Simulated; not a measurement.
# ZrPt3: a trial structure relaxed, part 2 of 3

Where does ZrPt3 go from the start given, Ni3Sn (D0_19) type (P6_3/mmc, No. 194)?

DFT PBE, scalar-relativistic, plane waves, PAW. The steps go on from the part before.

## 3. Rough relaxation on the coarse mesh

Contents of input.yaml:

```yaml
crystal:
  lattice:
    - [5.7419235448, 0.0, 0.0]
    - [-2.8709617724, 4.9726516564, 0.0]
    - [0.0, 0.0, 4.6087795794]
  atoms:
    - { symbol: Zr, position: [0.3333333333, 0.6666666667, 0.25] }
    - { symbol: Zr, position: [0.6666666667, 0.3333333333, 0.75] }
    - { symbol: Pt, position: [0.833, 0.666, 0.25] }
    - { symbol: Pt, position: [0.167, 0.833, 0.75] }
    - { symbol: Pt, position: [0.334, 0.167, 0.25] }
    - { symbol: Pt, position: [0.167, 0.334, 0.75] }
    - { symbol: Pt, position: [0.833, 0.167, 0.25] }
    - { symbol: Pt, position: [0.666, 0.833, 0.75] }
basis:
  ecutwfc: 420
kpoints:
  mp_grid: { grid: [6, 6, 4] }
hamiltonian:
  xc: pbe
scf:
  occupations: { method: gaussian, width: 0.1 }
  lower_state_search: "off"
output:
  forces: true
  stress: true
  eigenvalues: true
relax:
  adjacent_minimum: "off"
  f_tol: 0.04
  max_steps: 70
  cell: { stress_tol: 0.4 }
```

The run is started by

```sh
$ dft run input.yaml --threads 1 --pin off --max-ram 2560MiB --backend cpu --events-out ev --progress --plain --runs-dir out
```

What it wrote:

```text
Warning: RAYON_NUM_THREADS=1 ignored (pool sized by the plan → 1); use --threads N
Engine: dft, aarch64-unknown-linux-gnu
Pseudopotentials: kind: paw
Pseudopotential: Zr, paw, valence charge 12, recommended cutoff 420 eV (normal), Zr.paw
Pseudopotential: Pt, paw, valence charge 18, recommended cutoff 420 eV (normal), Pt.paw
Functional definition: PBE
  parameter kappa = 0.804
  parameter beta = 0.06672455060314922
  exchange = pbe_x(kappa = kappa, mu = beta*pi^2/3)
  correlation = pbe_c(beta = beta)
Crystal: 8 atoms, lattice volume = 131.593 Å³
Basis set: ecut = 420 eV, 2619 PW (Γ), exchange–correlation on 80×80×64 points (8 copies of the dense FFT grid, shifted against one another)
Bands: 80, of which v1, the nominal top of the filled ones, is band 66 counted from 1 (65 counted from 0)
Symmetry: 24 space group operations
Space group: P63/mmc (ITA 194), of the structure as read, at distance tolerance 5.1e-5 Å
k-points: 21 of 144
Non-local potential: Zr, projectors of the file, l = 0: 3, l = 1: 2, l = 2: 2, l = 3: 2
Non-local potential: Pt, projectors of the file, l = 0: 3, l = 1: 2, l = 2: 2, l = 3: 1
PAW form: soft (Blöchl's): semilocal exchange-correlation on the pseudo side does not see the compensation charge
PAW one-centre angular grid: Zr, 590 points (default); XC on 64 Gauss nodes
PAW one-centre angular grid: Pt, 590 points (default); XC on 64 Gauss nodes
Initial density: superposition of atomic densities (neutral atoms: chi_scale 0, normalization atom), corrected by the library's trained network
Initial wavefunctions: pseudopotential atomic-orbital guess
Functional: x = pbe(κ = 0.804, μ = 0.2195149727645171), c = pbe(β = 0.06672455060314922)
SCF iter   1: F=—  HF=-83513.940278 eV  |F-HF|=—  |Δ(HF+E_count)|=         —  Δρ=5.97e-3  dr2=1.76e-2  ethr=1.77e-3  ⟨swp⟩=5.0  Hψ=5218  notcnv=0  defer=11
preconditioner: auto → Resta (q_TF=auto, 2.730 Å⁻¹)  ε∞=9.2  [insulator: Δε(μ)=0.123 eV  Ē_g=10.129 eV  σ=0.100 eV  W_gap=0.51  n_scr=46 (ndim 8)  ℏωp=29.0 eV  f_vac=0.000  D(μ)=1.09/eV (n_scr^D=0)  ε∞_Penn≈9.2]
SCF iter   2: F=—  HF=-83513.948336 eV  |F-HF|=—  |Δ(HF+E_count)|=   8.06e-3  Δρ=3.36e-3  dr2=6.13e-3  ethr=1.33e-5  ⟨swp⟩=2.0  Hψ=2446  notcnv=0  defer=12
preconditioner: auto → Kerker (q_TF=auto, 2.730 Å⁻¹)  [metal: Δε(μ)=0.114 eV  Ē_g=10.132 eV  σ=0.100 eV  W_gap=0.47  n_scr=46 (ndim 8)  ℏωp=29.0 eV  f_vac=0.000  D(μ)=1.11/eV (n_scr^D=0)]
SCF iter   3: F=—  HF=-83513.950233 eV  |F-HF|=—  |Δ(HF+E_count)|=   1.90e-3  Δρ=3.91e-4  dr2=1.25e-4  ethr=4.64e-6  ⟨swp⟩=2.1  Hψ=2240  notcnv=0  defer=12
SCF iter   4: F=—  HF=-83513.950241 eV  |F-HF|=—  |Δ(HF+E_count)|=   8.24e-6  Δρ=1.15e-4  dr2=1.20e-5  ethr=9.45e-8  ⟨swp⟩=2.3  Hψ=2409  notcnv=0  defer=12
SCF iter   5: F=—  HF=-83513.950204 eV  |F-HF|=—  |Δ(HF+E_count)|=   3.75e-5  Δρ=2.05e-5  dr2=4.16e-7  ethr=9.12e-9  ⟨swp⟩=2.1  Hψ=2225  notcnv=0  defer=12
SCF iter   6: F=-83513.950204 eV  HF=-83513.950204 eV  |F-HF|=2.17e-9  |Δ(HF+E_count)|=   2.59e-9  Δρ=4.07e-6  dr2=1.74e-8  ethr=7.58e-11  ⟨swp⟩=7.6  Hψ=6666  notcnv=0
SCF 1 converged in 6 iterations: F = -83513.950204 eV  dr2 = 1.74e-8
relax step   1: F+E_penalty+E_count = -83513.95020370 eV  Δ(F+E_penalty+E_count) = +0.000e0 eV  max|allowed force component| = 5.428e-1 eV/Å  Δτ_max = 0.0000 Å  P = +1.998 GPa  Ω = 131.593 Å³  (6 SCF iters, dr2 threshold 1.00e-7 eV, accepted)
Crystal: 8 atoms, lattice volume = 135.579 Å³
Basis set: ecut = 420 eV, 2667 PW (Γ), exchange–correlation on 80×80×64 points (8 copies of the dense FFT grid, shifted against one another)
Initial density: handed on by an earlier stage of this run
Initial wavefunctions: those handed on with the density
iter 1 solved again at ethr=2.15e-4 eV; its pass at ethr=3.10e-3 eV (dr2=2.84e-1 eV) is discarded
SCF iter   1: F=—  HF=-83513.865097 eV  |F-HF|=—  |Δ(HF+E_count)|=         —  Δρ=1.35e-2  dr2=2.87e-1  ethr=2.15e-4  ⟨swp⟩=1.2  Hψ=6747  notcnv=0
preconditioner: auto → Kerker (q_TF=auto, 2.716 Å⁻¹)  [metal: Δε(μ)=0.088 eV  Ē_g=9.993 eV  σ=0.100 eV  W_gap=0.46  n_scr=46 (ndim 8)  ℏωp=28.5 eV  f_vac=0.000  D(μ)=1.23/eV (n_scr^D=6)]
SCF iter   2: F=—  HF=-83513.833699 eV  |F-HF|=—  |Δ(HF+E_count)|=   3.14e-2  Δρ=7.83e-3  dr2=1.09e-1  ethr=2.15e-4  ⟨swp⟩=1.0  Hψ=1681  notcnv=0
SCF iter   3: F=—  HF=-83513.813483 eV  |F-HF|=—  |Δ(HF+E_count)|=   2.02e-2  Δρ=1.01e-3  dr2=2.08e-3  ethr=8.29e-5  ⟨swp⟩=1.6  Hψ=1920  notcnv=0
SCF iter   4: F=—  HF=-83513.813156 eV  |F-HF|=—  |Δ(HF+E_count)|=   3.28e-4  Δρ=2.29e-4  dr2=1.05e-4  ethr=1.57e-6  ⟨swp⟩=2.0  Hψ=2333  notcnv=0
SCF iter   5: F=—  HF=-83513.813142 eV  |F-HF|=—  |Δ(HF+E_count)|=   1.39e-5  Δρ=3.85e-5  dr2=1.31e-6  ethr=7.97e-8  ⟨swp⟩=2.0  Hψ=2331  notcnv=0
SCF iter   6: F=-83513.813142 eV  HF=-83513.813142 eV  |F-HF|=5.97e-10  |Δ(HF+E_count)|=   2.67e-7  Δρ=8.27e-6  dr2=6.37e-8  ethr=6.06e-10  ⟨swp⟩=5.1  Hψ=6397  notcnv=0
SCF 2 converged in 6 iterations: F = -83513.813142 eV  dr2 = 6.37e-8
relax step   2: F+E_penalty+E_count = -83513.81314212 eV  Δ(F+E_penalty+E_count) = +1.371e-1 eV  max|allowed force component| = 1.016e0 eV/Å  Δτ_max = 0.0775 Å  P = -3.439 GPa  Ω = 135.579 Å³  energy of the carried Pulay correction = -1.633e-3 eV  (6 SCF iters, dr2 threshold 8.00e-7 eV, rejected (line search))
Crystal: 8 atoms, lattice volume = 133.010 Å³
iter 1 solved again at ethr=8.79e-5 eV; its pass at ethr=3.10e-3 eV (dr2=1.16e-1 eV) is discarded
SCF iter   1: F=—  HF=-83514.040441 eV  |F-HF|=—  |Δ(HF+E_count)|=         —  Δρ=8.72e-3  dr2=1.14e-1  ethr=8.79e-5  ⟨swp⟩=1.1  Hψ=7448  notcnv=0
preconditioner: auto → Resta (q_TF=auto, 2.725 Å⁻¹)  ε∞=9.3  [insulator: Δε(μ)=0.139 eV  Ē_g=10.019 eV  σ=0.100 eV  W_gap=0.61  n_scr=46 (ndim 8)  ℏωp=28.8 eV  f_vac=0.000  D(μ)=1.25/eV (n_scr^D=6)  ε∞_Penn≈9.3]
SCF iter   2: F=—  HF=-83514.026935 eV  |F-HF|=—  |Δ(HF+E_count)|=   1.35e-2  Δρ=4.79e-3  dr2=3.71e-2  ethr=8.67e-5  ⟨swp⟩=1.0  Hψ=1681  notcnv=0
SCF iter   3: F=—  HF=-83514.020012 eV  |F-HF|=—  |Δ(HF+E_count)|=   6.92e-3  Δρ=5.19e-4  dr2=6.71e-4  ethr=2.81e-5  ⟨swp⟩=1.5  Hψ=1752  notcnv=0
SCF iter   4: F=—  HF=-83514.019846 eV  |F-HF|=—  |Δ(HF+E_count)|=   1.66e-4  Δρ=1.46e-4  dr2=1.87e-5  ethr=5.08e-7  ⟨swp⟩=2.2  Hψ=2272  notcnv=0
SCF iter   5: F=—  HF=-83514.019825 eV  |F-HF|=—  |Δ(HF+E_count)|=   2.11e-5  Δρ=1.92e-5  dr2=2.47e-7  ethr=1.42e-8  ⟨swp⟩=2.2  Hψ=2449  notcnv=0
SCF iter   6: F=—  HF=-83514.019817 eV  |F-HF|=—  |Δ(HF+E_count)|=   8.70e-6  Δρ=3.60e-6  dr2=1.76e-8  ethr=1.87e-10  ⟨swp⟩=2.3  Hψ=2782  notcnv=0
SCF iter   7: F=-83514.019817 eV  HF=-83514.019817 eV  |F-HF|=2.91e-10  |Δ(HF+E_count)|=  6.26e-10  Δρ=6.69e-7  dr2=6.50e-10  ethr=3.88e-12  ⟨swp⟩=4.2  Hψ=5817  notcnv=0
SCF 3 converged in 7 iterations: F = -83514.019817 eV  dr2 = 6.50e-10
relax step   3: F+E_penalty+E_count = -83514.01981655 eV  Δ(F+E_penalty+E_count) = -6.961e-2 eV  max|allowed force component| = 1.391e-3 eV/Å  Δτ_max = 0.0273 Å  P = -0.562 GPa  Ω = 133.010 Å³  energy of the carried Pulay correction = -5.863e-4 eV  (7 SCF iters, accepted)
Crystal: 8 atoms, lattice volume = 132.615 Å³
iter 1 solved again at ethr=1.10e-6 eV; its pass at ethr=3.10e-3 eV (dr2=1.45e-3 eV) is discarded
SCF iter   1: F=—  HF=-83514.020858 eV  |F-HF|=—  |Δ(HF+E_count)|=         —  Δρ=6.75e-4  dr2=1.52e-3  ethr=1.10e-6  ⟨swp⟩=2.8  Hψ=6048  notcnv=0
preconditioner: auto → Kerker (q_TF=auto, 2.726 Å⁻¹)  [metal: Δε(μ)=0.110 eV  Ē_g=10.072 eV  σ=0.100 eV  W_gap=0.44  n_scr=46 (ndim 8)  ℏωp=28.8 eV  f_vac=0.000  D(μ)=1.17/eV (n_scr^D=0)]
SCF iter   2: F=—  HF=-83514.020706 eV  |F-HF|=—  |Δ(HF+E_count)|=   1.53e-4  Δρ=3.67e-4  dr2=5.10e-4  ethr=1.10e-6  ⟨swp⟩=1.0  Hψ=1680  notcnv=0
SCF iter   3: F=—  HF=-83514.020587 eV  |F-HF|=—  |Δ(HF+E_count)|=   1.19e-4  Δρ=6.19e-5  dr2=1.50e-5  ethr=3.87e-7  ⟨swp⟩=1.3  Hψ=1691  notcnv=0
iter 4 did not close the SCF: its close was put off for the readings that it lacked (scf_convergence_deferred on its scf_iter line)
SCF iter   4: F=-83514.020582 eV  HF=-83514.020583 eV  |F-HF|=3.88e-7  |Δ(HF+E_count)|=   4.01e-6  Δρ=1.66e-5  dr2=6.29e-7  ethr=1.14e-8  ⟨swp⟩=1.4  Hψ=1749  notcnv=0
iter 5 did not close the SCF: its close was put off for the readings that it lacked (scf_convergence_deferred on its scf_iter line)
SCF iter   5: F=-83514.020583 eV  HF=-83514.020583 eV  |F-HF|=1.16e-8  |Δ(HF+E_count)|=   8.95e-8  Δρ=3.97e-6  dr2=2.41e-8  ethr=4.76e-10  ⟨swp⟩=2.0  Hψ=2335  notcnv=0
SCF iter   6: F=-83514.020583 eV  HF=-83514.020583 eV  |F-HF|=6.98e-10  |Δ(HF+E_count)|=   1.00e-9  Δρ=1.02e-6  dr2=1.76e-9  ethr=1.83e-11  ⟨swp⟩=1.5  Hψ=4531  notcnv=0
SCF 4 converged in 6 iterations: F = -83514.020583 eV  dr2 = 1.76e-9
relax step   4: F+E_penalty+E_count = -83514.02058272 eV  Δ(F+E_penalty+E_count) = -7.662e-4 eV  max|allowed force component| = 9.602e-3 eV/Å  Δτ_max = 0.0004 Å  P = +0.091 GPa  Ω = 132.615 Å³  energy of the carried Pulay correction = -4.235e-4 eV  (6 SCF iters, dr2 threshold 8.00e-7 eV, accepted)
Initial wavefunctions: pseudopotential atomic-orbital guess (no wavefunctions were taken with the density)
iter 1 solved again at ethr=3.70e-8 eV; its pass at ethr=3.10e-3 eV (dr2=4.89e-5 eV) is discarded
SCF iter   1: F=—  HF=-83514.021008 eV  |F-HF|=—  |Δ(HF+E_count)|=         —  Δρ=5.38e-5  dr2=2.83e-7  ethr=3.70e-8  ⟨swp⟩=3.1  Hψ=9727  notcnv=0
preconditioner: auto → Kerker (q_TF=auto, 2.726 Å⁻¹)  [metal: Δε(μ)=0.040 eV  Ē_g=10.075 eV  σ=0.100 eV  W_gap=0.21  n_scr=46 (ndim 8)  ℏωp=28.8 eV  f_vac=0.000  D(μ)=1.16/eV (n_scr^D=0)]
SCF iter   2: F=—  HF=-83514.020987 eV  |F-HF|=—  |Δ(HF+E_count)|=   2.11e-5  Δρ=2.72e-5  dr2=6.64e-8  ethr=2.14e-10  ⟨swp⟩=2.2  Hψ=2671  notcnv=0
iter 3 did not close the SCF: its close was put off for the readings that it lacked (scf_convergence_deferred on its scf_iter line)
SCF iter   3: F=-83514.020988 eV  HF=-83514.020988 eV  |F-HF|=3.11e-9  |Δ(HF+E_count)|=   1.60e-6  Δρ=1.65e-6  dr2=8.05e-10  ethr=5.03e-11  ⟨swp⟩=2.0  Hψ=3053  notcnv=0
iter 4 did not close the SCF: its close was put off for the readings that it lacked (scf_convergence_deferred on its scf_iter line)
SCF iter   4: F=-83514.020988 eV  HF=-83514.020988 eV  |F-HF|=1.46e-11  |Δ(HF+E_count)|=   3.27e-9  Δρ=1.87e-7  dr2=4.55e-11  ethr=1.00e-12  ⟨swp⟩=2.3  Hψ=2511  notcnv=0
iter 5 did not close the SCF: its close was put off for the readings that it lacked (scf_convergence_deferred on its scf_iter line)
SCF iter   5: F=-83514.020988 eV  HF=-83514.020988 eV  |F-HF|=0.00e0  |Δ(HF+E_count)|=  1.46e-11  Δρ=5.08e-8  dr2=6.07e-12  ethr=1.00e-12  ⟨swp⟩=1.0  Hψ=1680  notcnv=0
iter 6 did not close the SCF: its close was put off for the readings that it lacked (scf_convergence_deferred on its scf_iter line)
SCF iter   6: F=-83514.020988 eV  HF=-83514.020988 eV  |F-HF|=2.91e-11  |Δ(HF+E_count)|=    0.00e0  Δρ=1.29e-8  dr2=2.32e-13  ethr=1.00e-12  ⟨swp⟩=1.0  Hψ=1680  notcnv=0
SCF iter   7: F=-83514.020988 eV  HF=-83514.020988 eV  |F-HF|=2.91e-11  |Δ(HF+E_count)|=    0.00e0  Δρ=2.75e-9  dr2=7.54e-15  ethr=1.00e-12  ⟨swp⟩=1.0  Hψ=3444  notcnv=0
SCF 5 converged in 7 iterations: F = -83514.020988 eV  dr2 = 7.54e-15
relax step   5: F+E_penalty+E_count = -83514.02098833 eV  Δ(F+E_penalty+E_count) = -4.056e-4 eV  max|allowed force component| = 9.594e-3 eV/Å  Δτ_max = 0.0000 Å  P = +0.090 GPa  Ω = 132.615 Å³  stress off target by 9.82e-2 GPa  SCF on the basis re-selected at this cell (its energy is not comparable with the rows above)  (7 SCF iters)
basis re-selected at this cell: Δ(F+E_penalty+E_count) = -4.056e-4 eV, ΔP = -0.001 GPa vs the last step (what re-selecting the basis moved, of the pressure what is left beyond the Pulay correction that the steps carried, after the strain that the cell walked since its last selection, with what the two solves' SCF thresholds leave and, on support functions, any second-order correction that the steps lacked; it is no measure of the basis error at this ecutwfc). This SCF's stress stands 9.82e-2 GPa from its target on what of the cell is left free (relax.cell.stress_tol is 4.00e-1 GPa) and its largest allowed force component is 9.59e-3 eV/Å (relax.f_tol is 4.00e-2 eV/Å): within both
SCF converged after 7 iterations
Free energy (F): -83514.020988 eV
Harris-Foulkes:  -83514.020988 eV  (|F-HF|=2.91e-11)
Internal energy: -83514.015200 eV  (E = F + TS)
E sigma→0 (E₀):  -83514.018094 eV
Entropy (-TS):   -0.005788 eV (-0.724 meV/atom)
Fermi energy:    20.936075 eV
--- Per-component energies (eV) ---
  E_band       = -1074.743991
  E_kinetic    = 4497.293311
  E_local      = -10934.719193  (includes V_loc(G=0)·N_el)
  E_nonlocal   = 1350.441486
  E_hartree    = 4055.316164
  E_xc         = -1900.112362
  E_vxc        = -2206.901426  (∫ρ·V_xc dr)
  E_paw        = -62630.518042  (= ΣΔE_a)
  E_vpaw       = -1891.491805  (= ΣTr[D̂ρ^β])
  E_aug_tail   = 0.001307  (compensation charges beyond the density's cutoff)
  E_ewald      = -17951.717869
  E_smearing   = -0.005788  (= −TS)
  E_closure    = -0.000000  (closes the sum)
  Σ components = -83514.020988   (vs F -83514.020988, Δ=0.00e0)
--- Forces (eV/Å), atoms counted from 1 ---
  atom   1  Zr     0.00000000     0.00000000     0.00000000
  atom   2  Zr     0.00000000    -0.00000000    -0.00000000
  atom   3  Pt    -0.00000000    -0.00959430     0.00000000
  atom   4  Pt     0.00830890    -0.00479715     0.00000000
  atom   5  Pt     0.00830890     0.00479715    -0.00000000
  atom   6  Pt    -0.00000000     0.00959430    -0.00000000
  atom   7  Pt    -0.00830890     0.00479715    -0.00000000
  atom   8  Pt    -0.00830890    -0.00479715     0.00000000
  max |Σ_I F_I| component: 1.39e-17 eV/Å
--- Stress (GPa, compression-positive) ---
        0.098217      -0.000000      -0.000000
        0.000000       0.098217       0.000000
       -0.000000       0.000000       0.073616
  P = ⅓ Tr σ = 0.0900 GPa (0.900 kbar)
--- Band table (eV; the first three rows and the last of 21) ---
  k-point 0: bands = ["-77.4796", "-77.4652", "-77.4652", "-77.4647", "-77.4578", "-77.4578", "-31.8439", "-31.8070", "-31.7936", "-31.7873", "-31.7873", "-31.7678", "-31.7678", "-31.7214", "-31.7214", "-31.7061", "-31.6255", "-31.6043", "-31.6043", "-31.5873", "-31.5873", "-31.5866", "-31.5866", "-31.5678", "-28.2570", "-28.2507", "-6.3451", "-6.3451", "-6.3060", "-6.3060", "-6.2712", "-6.2311", "11.8881", "14.3971", "14.8833", "14.8833", "14.9249", "14.9249", "14.9979", "15.3856", "15.5678", "15.6094", "15.6094", "17.1745", "17.4465", "17.4465", "17.5080", "17.7387", "17.7387", "18.0259", "18.2315", "18.2315", "18.3318", "18.3318", "18.5607", "18.5607", "18.7352", "18.7352", "19.0547", "19.0547", "19.5767", "19.9045", "20.5992", "20.7400", "20.8653", "21.0705", "22.4001", "22.4001", "22.6384", "22.6384", "23.1575", "23.1575", "24.0782", "24.0782", "25.4505", "25.4505", "26.0065", "26.0065", "26.1982", "26.2645"]
  k-point 1: bands = ["-77.4774", "-77.4669", "-77.4641", "-77.4641", "-77.4588", "-77.4588", "-31.8403", "-31.8232", "-31.8100", "-31.8100", "-31.7865", "-31.7865", "-31.7507", "-31.6943", "-31.6776", "-31.6776", "-31.6373", "-31.6064", "-31.6064", "-31.6002", "-31.5881", "-31.5881", "-31.5858", "-31.5858", "-28.2548", "-28.2505", "-6.3374", "-6.3374", "-6.3096", "-6.3096", "-6.2710", "-6.2434", "12.4642", "14.3023", "14.4690", "14.4690", "14.9861", "15.0710", "15.0710", "15.1611", "16.2631", "16.2856", "16.2856", "16.3197", "16.3197", "16.5584", "17.5613", "17.7995", "17.8631", "17.8631", "18.0932", "18.0932", "18.3657", "18.3657", "18.4979", "18.4979", "18.9464", "19.3271", "19.3271", "19.9848", "20.3462", "20.3462", "20.6655", "20.6805", "20.8311", "20.9364", "22.1376", "22.1376", "22.6727", "22.6727", "23.0856", "23.0856", "23.1058", "23.1058", "24.8529", "24.8529", "25.1779", "25.8371", "25.8371", "26.0063"]
  k-point 2: bands = ["-77.4722", "-77.4722", "-77.4615", "-77.4615", "-77.4615", "-77.4615", "-31.8328", "-31.8328", "-31.8130", "-31.8130", "-31.8130", "-31.8130", "-31.6755", "-31.6755", "-31.6659", "-31.6659", "-31.6254", "-31.6254", "-31.6254", "-31.6254", "-31.5887", "-31.5887", "-31.5887", "-31.5887", "-28.2515", "-28.2515", "-6.3215", "-6.3215", "-6.3215", "-6.3215", "-6.2633", "-6.2633", "13.7093", "13.7093", "14.6882", "14.6882", "14.6882", "14.6882", "15.1221", "15.1221", "16.0971", "16.0971", "16.0971", "16.0971", "16.1516", "16.1516", "17.7089", "17.7089", "17.8598", "17.8598", "17.8598", "17.8598", "18.6255", "18.6255", "19.2150", "19.2150", "19.2150", "19.2150", "19.9885", "19.9885", "19.9885", "19.9885", "20.7477", "20.7477", "21.6898", "21.6898", "22.0536", "22.0536", "22.0536", "22.0536", "22.8277", "22.8277", "22.8277", "22.8277", "24.4357", "24.4357", "25.0172", "25.0172", "25.0172", "25.0172"]
  k-point 20: bands = ["-77.4680", "-77.4680", "-77.4657", "-77.4657", "-77.4615", "-77.4615", "-31.8033", "-31.8033", "-31.7857", "-31.7857", "-31.7667", "-31.7667", "-31.6983", "-31.6983", "-31.6788", "-31.6788", "-31.6461", "-31.6461", "-31.6381", "-31.6381", "-31.6138", "-31.6138", "-31.6025", "-31.6025", "-28.2459", "-28.2459", "-6.3512", "-6.3512", "-6.3423", "-6.3423", "-6.2542", "-6.2542", "14.9770", "14.9770", "15.2140", "15.2140", "15.7080", "15.7080", "16.1149", "16.1149", "16.4663", "16.4663", "16.6270", "16.6270", "16.7182", "16.7182", "17.0035", "17.0035", "17.2244", "17.2244", "17.3944", "17.3944", "17.7399", "17.7399", "17.8349", "17.8349", "18.5546", "18.5546", "19.0262", "19.0262", "19.3075", "19.3075", "19.3215", "19.3215", "20.3065", "20.3065", "20.8966", "20.8966", "22.3636", "22.3636", "22.9695", "22.9695", "23.6961", "23.6961", "24.0374", "24.0374", "24.1908", "24.1908", "28.1382", "28.1382"]
--- Relaxed structure (4 steps of the walk, 3 accepted, 1 SCFs on fresh bases) ---
  F+E_penalty+E_count = -83514.02098833 eV   max|allowed force component| = 9.594e-3 eV/Å   (the final SCF, on the basis selected at the relaxed cell)
  cell:  # Å, volume = 132.6152 Å³
    - [5.72256434436871, -1.3407194339249507e-33, -1.4494264150540009e-34]
    - [-2.861282172184355, 4.955886097014343, -3.041007081531917e-34]
    - [-3.490165000324622e-34, -4.653553333766163e-34, 4.676073640575708]
  atoms:
    - { symbol: Zr, position: [0.33333333333333326, 0.6666666666666666, 0.25] }
    - { symbol: Zr, position: [0.6666666666666666, 0.3333333333333333, 0.75] }
    - { symbol: Pt, position: [0.8357882941765029, 0.6715765883530062, 0.25] }
    - { symbol: Pt, position: [0.16421170582349698, 0.835788294176503, 0.75] }
    - { symbol: Pt, position: [0.32842341164699385, 0.16421170582349692, 0.25] }
    - { symbol: Pt, position: [0.16421170582349692, 0.32842341164699385, 0.75] }
    - { symbol: Pt, position: [0.8357882941765028, 0.16421170582349692, 0.25] }
    - { symbol: Pt, position: [0.6715765883530063, 0.835788294176503, 0.75] }
```

Run time: 68 s. Hardware: 1 thread of Arm Neoverse V1, shared host; peak memory 0.5 GiB.

The steps of the relaxation:

| step | E - E(step 1) (eV/cell) | largest force component (eV/Å) | pressure (GPa) | volume (Å³) |
| --- | --- | --- | --- | --- |
| 1 | 0.0000 | 0.5428 | 2.00 | 131.59 |
| 2 | 0.1371 | 1.0165 | -3.44 | 135.58 |
| 3 | -0.0696 | 0.0014 | -0.56 | 133.01 |
| 4 | -0.0704 | 0.0096 | 0.09 | 132.62 |
| 5 | -0.0708 | 0.0096 | 0.09 | 132.62 |

Step 1 is the start. Step 5 repeats the geometry before it on a plane-wave basis chosen anew for that cell, so its energy need not be comparable with the rows above. Step 2 was tried and not accepted.

|  | before | after | change |
| --- | --- | --- | --- |
| a (Å) | 5.742 | 5.723 | -0.3 % |
| b (Å) | 5.742 | 5.723 | -0.3 % |
| c (Å) | 4.609 | 4.676 | +1.5 % |
| volume (Å³/atom) | 16.45 | 16.58 | +0.8 % |
| shortest distance (Å) | 2.837 | 2.819 | -0.6 % |
| space group (0.01 Å) | P6_3/mmc | P6_3/mmc | same |

The run keeps the 24 symmetry operations of the start, so it could not have lowered the symmetry.

[end of part 2 of 3]
